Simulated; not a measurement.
Below is the output of a Python script on the program's Python interface that makes harmonic frequencies at the relaxed geometry of CHF2I, SMILES FC(F)I. Write a script that gives it. Level of theory (for the species named): CAM-B3LYP, def2-SVP basis, multiplicity 1.

```
atom    x (Å)    y (Å)    z (Å)
   F   0.2171  -0.5544   1.2818
   C   0.1436   0.0245   0.0216
   F   0.5771  -0.9340  -0.8304
   I  -1.7330   0.5277  -0.4944
   H   0.8451   0.8625  -0.0201
```

```console
$ python freq_chf2i.py
step   1  E = -14580.327284 eV  max force 2.5343 eV/A
step   2  E = -14580.538138 eV  max force 1.0849 eV/A
step   3  E = -14580.558807 eV  max force 0.7802 eV/A
step   4  E = -14580.585608 eV  max force 0.0904 eV/A
step   5  E = -14580.586055 eV  max force 0.0266 eV/A
step   6  E = -14580.586178 eV  max force 0.0076 eV/A
step   7  E = -14580.586181 eV  max force 0.0006 eV/A
bond        before    after (A)
F0-C1        1.3888   1.3289
C1-F2        1.3537   1.3289
C1-I3        2.0102   2.1692
C1-H4        1.0937   1.0998
angle F0-C1-F2: 109.03 deg
angle F0-C1-I3: 109.76 deg
angle F0-C1-H4: 110.35 deg
angle F2-C1-I3: 109.76 deg
angle F2-C1-H4: 110.35 deg
angle I3-C1-H4: 107.59 deg
mode  1     271.0 1/cm    33.60 meV
mode  2     278.0 1/cm    34.47 meV
mode  3     588.0 1/cm    72.90 meV
mode  4     646.9 1/cm    80.21 meV
mode  5    1163.5 1/cm   144.25 meV
mode  6    1211.4 1/cm   150.19 meV
mode  7    1282.5 1/cm   159.01 meV
mode  8    1397.0 1/cm   173.20 meV
mode  9    3142.6 1/cm   389.63 meV
imaginary modes: 0  zero-point energy: 0.6187 eV
T (K)   F_vib (eV)   S_vib (meV/K)   C_vib (meV/K)
 298.1      0.5999        0.1785          0.2655
 398.1      0.5776        0.2675          0.3520
 498.1      0.5465        0.3545          0.4240
deuterated (1/cm): 271 277 579 589 984 996 1150 1258 2319
zero-point energy falls by 0.0966 eV
```

One script that gives this output:

`freq_chf2i.py`
```python
'''Vibrations of CHF2I.'''

import dft as az
import numpy as np


def main() -> None:
    geometry_ang = [
        ('F', (0.2171, -0.5544, 1.2818)),
        ('C', (0.1436, 0.0245, 0.0216)),
        ('F', (0.5771, -0.934, -0.8304)),
        ('I', (-1.733, 0.5277, -0.4944)),
        ('H', (0.8451, 0.8625, -0.0201)),
    ]
    molecule = az.Crystal.molecule()
    for symbol, xyz in geometry_ang:
        molecule = molecule.atom(symbol, xyz)

    calc = (
        molecule.calculation()
        .basis(gaussian='def2-SVP')
        .functional('cam_b3lyp')
        .accuracy('medium')
    )
    symbols = [site.symbol for site in molecule.cartesian_sites]
    start = np.array([site.position_ang for site in molecule.cartesian_sites], dtype=float)
    def progress(event):
        if event['event'] == 'relax_step':
            row = event['data']
            print(f'step {row["step"]:3d}  E = {row["lagrangian_ev"]:.6f} eV  max force {row["allowed_force_max_ev_ang"]:.4f} eV/A')


    data = calc.relax(force_tolerance=0.003).session().plan().execute(on_event=progress).report
    end = np.array(data['positions_ang'])

    print('bond        before    after (A)')
    for i, j in [(0, 1), (1, 2), (1, 3), (1, 4)]:
        d0, d1 = (np.linalg.norm(xyz[i] - xyz[j]) for xyz in (start, end))
        print(f'{symbols[i]}{i}-{symbols[j]}{j}'.ljust(10), f'{d0:8.4f} {d1:8.4f}')
    for i, j, k in [(0, 1, 2), (0, 1, 3), (0, 1, 4), (2, 1, 3), (2, 1, 4), (3, 1, 4)]:
        u, v = end[i] - end[j], end[k] - end[j]
        print(f'angle {symbols[i]}{i}-{symbols[j]}{j}-{symbols[k]}{k}: {np.degrees(np.arccos(np.clip(u @ v / np.linalg.norm(u) / np.linalg.norm(v), -1, 1))):.2f} deg')

    # frequencies need a stationary point, so they are taken at the relaxed geometry
    minimum = az.Crystal.molecule()
    for symbol, xyz in zip(symbols, end):
        minimum = minimum.atom(symbol, xyz.tolist())
    vibrating = (
        minimum.calculation()
        .basis(gaussian='def2-SVP')
        .functional('cam_b3lyp')
        .accuracy('medium')
        .phonons(temperatures=(298.15, 498.15, 100))
    )
    vib = vibrating.run(threads=1).report['vibrations']
    sums = vib['harmonic_sums']
    modes = [m['omega_inv_cm'] for m in sums['modes_at_gamma'] if m['rigid_motion'] == 'no']
    for number, w in enumerate(modes, start=1):
        print(f'mode {number:2d} {w:9.1f} 1/cm {w / 8065.544 * 1000:8.2f} meV')
    print('imaginary modes:', sum(w < 0 for w in modes), ' zero-point energy:', round(sums['zero_point_energy_ev'], 4), 'eV')
    print('T (K)   F_vib (eV)   S_vib (meV/K)   C_vib (meV/K)')
    for row in zip(sums['temperatures_k'], sums['vibrational_free_energy_ev'], vib['entropy_ev_per_k'], vib['heat_capacity_ev_per_k']):
        print(f'{row[0]:6.1f} {row[1]:11.4f} {1000 * row[2]:13.4f} {1000 * row[3]:15.4f}')

    # all hydrogen replaced by deuterium
    heavier = vibrating.phonons(masses={'H': 2.014102}).run(threads=1).report['vibrations']['harmonic_sums']
    print('deuterated (1/cm):', ' '.join(f'{m["omega_inv_cm"]:.0f}' for m in heavier['modes_at_gamma'] if m['rigid_motion'] == 'no'))
    print('zero-point energy falls by', round(sums['zero_point_energy_ev'] - heavier['zero_point_energy_ev'], 4), 'eV')


if __name__ == '__main__':
    main()
```

What to keep in mind:
- These settings explore the input space; basis and method may be short of convergence.
- The frequencies are harmonic and unscaled, in a modest basis. 
- def2 sets replace the cores of elements past krypton by effective core potentials.
- Wall time of the script: 2.6 min on 1 thread of Arm Neoverse V1, on a shared host, peak memory 0.25 GiB.

(A comment or docstring line of the script was reworded after the run, the code is as it ran; lines on the test bed's own set-up are left out of the output.)
